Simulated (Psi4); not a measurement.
**SnH4S (Sn(SH)H3) at r2SCAN/def2-SVP (core potential, sweep point 2)**

What is the vertical singlet–triplet gap of SnH4S (Sn(SH)H3) at r2SCAN/def2-SVP (core potential, sweep point 2)? Input form: a Python script.

Program for the calculation: Psi4 1.11.

### Step 1. The system as given

SnH4S: 6 atoms, total charge 0, spin state singlet. SMILES: `[H][Sn]([H])([H])[SH]`. The shape comes from GFN2-xTB, which is rough for such elements, and wasn't checked as a minimum.

Bond lengths: Sn1–S2 2.389 Å, S2–H3 1.324 Å, Sn1–H4 1.663 Å, Sn1–H5 1.673 Å, Sn1–H6 1.676 Å. Angles: Sn1–S2–H3 95.6°, S2–Sn1–H4 106.7°, S2–Sn1–H5 110.6°, S2–Sn1–H6 110.3°, H4–Sn1–H5 110.1°, H4–Sn1–H6 110.0°, H5–Sn1–H6 109.1°.

### Step 2. The energy at r2SCAN/def2-SVP (core potential, sweep point 2)

calc.py reads:

```python
import psi4

psi4.set_memory(1600000000)
psi4.set_num_threads(1)
psi4.core.set_output_file('psi4.out', False)

geom = psi4.geometry("""
Sn     0.200320    -0.012540    -0.547580
S      0.253630     0.008640     1.840730
H     -1.059420     0.065470     1.998090
H      1.781600    -0.013620    -1.062170
H     -0.593590     1.340570    -1.129870
H     -0.582540    -1.388520    -1.099190
symmetry c1
""")

psi4.set_options(dict(basis='def2-SVP', reference='rks', puream=True, scf_type='pk', dft_radial_points=99, dft_spherical_points=590))

result, w = psi4.energy("R2SCAN", molecule=geom, return_wfn=True)
print(f'total energy {result:.8f} hartree = {result * 27.211386:.5f} eV')
for k, v in sorted(psi4.core.scalar_variables().items()):
    print(f'{k:45s} {v:18.10f}')
```

Started as:

```
python calc.py
```

psi4.out:

```text
[...]
    !!!  WARNING: ECP capability is in beta. Please check occupations closely.  !!!
[...]
  Running in c1 symmetry.
[...]
  Nuclear repulsion =  117.999332221613912
[...]
  Multiplicity = 1
[...]
  Nalpha       = 21
  Nbeta        = 21
[...]
    Number of basis functions: 64
[...]
   @RKS iter   1:  -614.72479514628560   -1.16709e+00   5.69262e-03 ADIIS/DIIS
[...]
   @RKS iter   8:  -614.80760538661650   -3.63774e-08   4.59061e-07 DIIS
[...]
    Orbital Energies [Eh]
    ---------------------
    Doubly Occupied:
       1A    -88.514643     2A     -7.848763     3A     -5.799164
       4A     -5.796428     5A     -5.789735     6A     -5.056235
       7A     -3.397421     8A     -3.394144     9A     -3.393506
      10A     -0.986868    11A     -0.985119    12A     -0.984250
      13A     -0.979452    14A     -0.979256    15A     -0.683404
      16A     -0.495172    17A     -0.379313    18A     -0.316641
      19A     -0.313209    20A     -0.289041    21A     -0.227592
[...]
  @RKS Final Energy:  -614.80760538661650
   => Energetics <=
    Nuclear Repulsion Energy =            117.9993322216139120
    One-Electron Energy =               -1163.7642877060141018
    Two-Electron Energy =                 476.2423282713635899
    DFT Exchange-Correlation Energy =     -45.2849781735799155
    Empirical Dispersion Energy =           0.0000000000000000
    VV10 Nonlocal Energy =                  0.0000000000000000
    Total Energy =                       -614.8076053866165012
[...]
 Multipole Moments:
 ------------------------------------------------------------------------------------
     Multipole            Electronic (a.u.)      Nuclear  (a.u.)        Total (a.u.)
 ------------------------------------------------------------------------------------
 L = 1.  Multiply by 2.5417464519 to convert [e a0] to [Debye]
 Dipole X            :          0.6226828           -0.9838594           -0.3611766
 Dipole Y            :         -0.3535207            0.3700794            0.0165587
 Dipole Z            :        -35.0562436           34.5741489           -0.4820947
 Magnitude           :                                                    0.6026094
[...]
```

Standard output:

```text
total energy -614.80760539 hartree = -16729.76707 eV
CURRENT ENERGY                                   -614.8076053866
CURRENT REFERENCE ENERGY                         -614.8076053866
DD SOLVATION ENERGY                                 0.0000000000
DFT FUNCTIONAL TOTAL ENERGY                      -614.8076053866
DFT TOTAL ENERGY                                 -614.8076053866
DFT VV10 ENERGY                                     0.0000000000
DFT XC ENERGY                                     -45.2849781736
GRID ELECTRONS ALPHA                               20.9999997145
GRID ELECTRONS BETA                                20.9999997145
GRID ELECTRONS TOTAL                               41.9999994289
NUCLEAR REPULSION ENERGY                          117.9993322216
ONE-ELECTRON ENERGY                             -1163.7642877060
PCM POLARIZATION ENERGY                             0.0000000000
PE ENERGY                                           0.0000000000
SCF ITERATION ENERGY                             -614.8076053866
SCF ITERATIONS                                      8.0000000000
SCF TOTAL ENERGY                                 -614.8076053866
TWO-ELECTRON ENERGY                               476.2423282714
XC GRID RADIAL POINTS                              99.0000000000
XC GRID SPHERICAL POINTS                          590.0000000000
XC GRID TOTAL POINTS                           332648.0000000000
```

It took 14 s on 1 thread of Intel Xeon Platinum 8488C (Sapphire Rapids), shared host; peak memory 0.92 GiB.

### Step 3. The triplet

job.py reads:

```python
import psi4

psi4.set_memory(1600000000)
psi4.set_num_threads(1)
psi4.set_output_file('run.log', False)

geom = psi4.geometry("""
0 3
Sn     0.200320    -0.012540    -0.547580
S      0.253630     0.008640     1.840730
H     -1.059420     0.065470     1.998090
H      1.781600    -0.013620    -1.062170
H     -0.593590     1.340570    -1.129870
H     -0.582540    -1.388520    -1.099190
units angstrom
symmetry c1
""")

options = {'basis': 'def2-SVP', 'reference': 'uks', 'puream': True, 'scf_type': 'pk', 'dft_radial_points': 99, 'dft_spherical_points': 590, 'maxiter': 150}
psi4.set_options(options)

e_tot, wfn = psi4.energy('r2scan', return_wfn=True)
print('E =', round(e_tot, 9))
```

Started as:

```
python job.py
```

run.log:

```text
[...]
    !!!  WARNING: ECP capability is in beta. Please check occupations closely.  !!!
[...]
  Running in c1 symmetry.
[...]
  Nuclear repulsion =  117.999332221613912
[...]
  Multiplicity = 3
[...]
  Nalpha       = 22
  Nbeta        = 20
[...]
    Number of basis functions: 64
[...]
   @UKS iter   1:  -614.48534219125202   -9.27637e-01   6.43200e-03 ADIIS/DIIS
[...]
   @UKS iter  11:  -614.62070895493480   -1.81928e-08   9.34366e-07 DIIS
[...]
   @S^2 Observed:                2.006980965E+00
[...]
    Orbital Energies [Eh]
    ---------------------
    Alpha Occupied:
       1A    -88.584881     2A     -7.919783     3A     -5.874340
       4A     -5.867473     5A     -5.862357     6A     -5.023850
       7A     -3.365032     8A     -3.362523     9A     -3.360303
      10A     -0.957012    11A     -0.956025    12A     -0.953227
      13A     -0.948974    14A     -0.948130    15A     -0.758221
      16A     -0.495756    17A     -0.429715    18A     -0.350320
      19A     -0.331488    20A     -0.299005    21A     -0.298493
      22A     -0.064471
    Alpha Virtual:
      23A     -0.019195    24A      0.024155    25A      0.027013
[...]
  @UKS Final Energy:  -614.62070895493480
   => Energetics <=
    Nuclear Repulsion Energy =            117.9993322216139120
    One-Electron Energy =               -1163.2204337255361679
    Two-Electron Energy =                 475.8488502669745799
    DFT Exchange-Correlation Energy =     -45.2484577179871366
    Empirical Dispersion Energy =           0.0000000000000000
    VV10 Nonlocal Energy =                  0.0000000000000000
    Total Energy =                       -614.6207089549347984
[...]
 Multipole Moments:
 ------------------------------------------------------------------------------------
     Multipole            Electronic (a.u.)      Nuclear  (a.u.)        Total (a.u.)
 ------------------------------------------------------------------------------------
 L = 1.  Multiply by 2.5417464519 to convert [e a0] to [Debye]
 Dipole X            :          0.6455705           -0.9838594           -0.3382889
 Dipole Y            :         -0.3516492            0.3700794            0.0184302
 Dipole Z            :        -33.5317691           34.5741489            1.0423798
 Magnitude           :                                                    1.0960541
[...]
```

Standard output:

```text
E = -614.620708955
```

It took 26 s on 1 thread of Intel Xeon Platinum 8488C (Sapphire Rapids), shared host; peak memory 0.92 GiB.

### Step 4. Results

Level: r2SCAN/def2-SVP (core potential, sweep point 2).

| quantity | value |
| --- | --- |
| singlet: total energy | -614.80761 Eh |
| singlet: dipole moment | 1.53 D |
| singlet: HOMO energy | -6.19 eV |
| singlet: LUMO energy | -0.81 eV |
| singlet: HOMO–LUMO gap | 5.39 eV |
| triplet: total energy | -614.62071 Eh |
| triplet: dipole moment | 2.79 D |
| triplet: HOMO energy (highest over α and β) | -1.75 eV |
| triplet: ⟨S²⟩ | 2.007 |
| vertical energy of the triplet above the singlet | 5.086 eV |

**Reading.** At this shape the triplet lies 5.09 eV (491 kJ/mol) above the singlet.
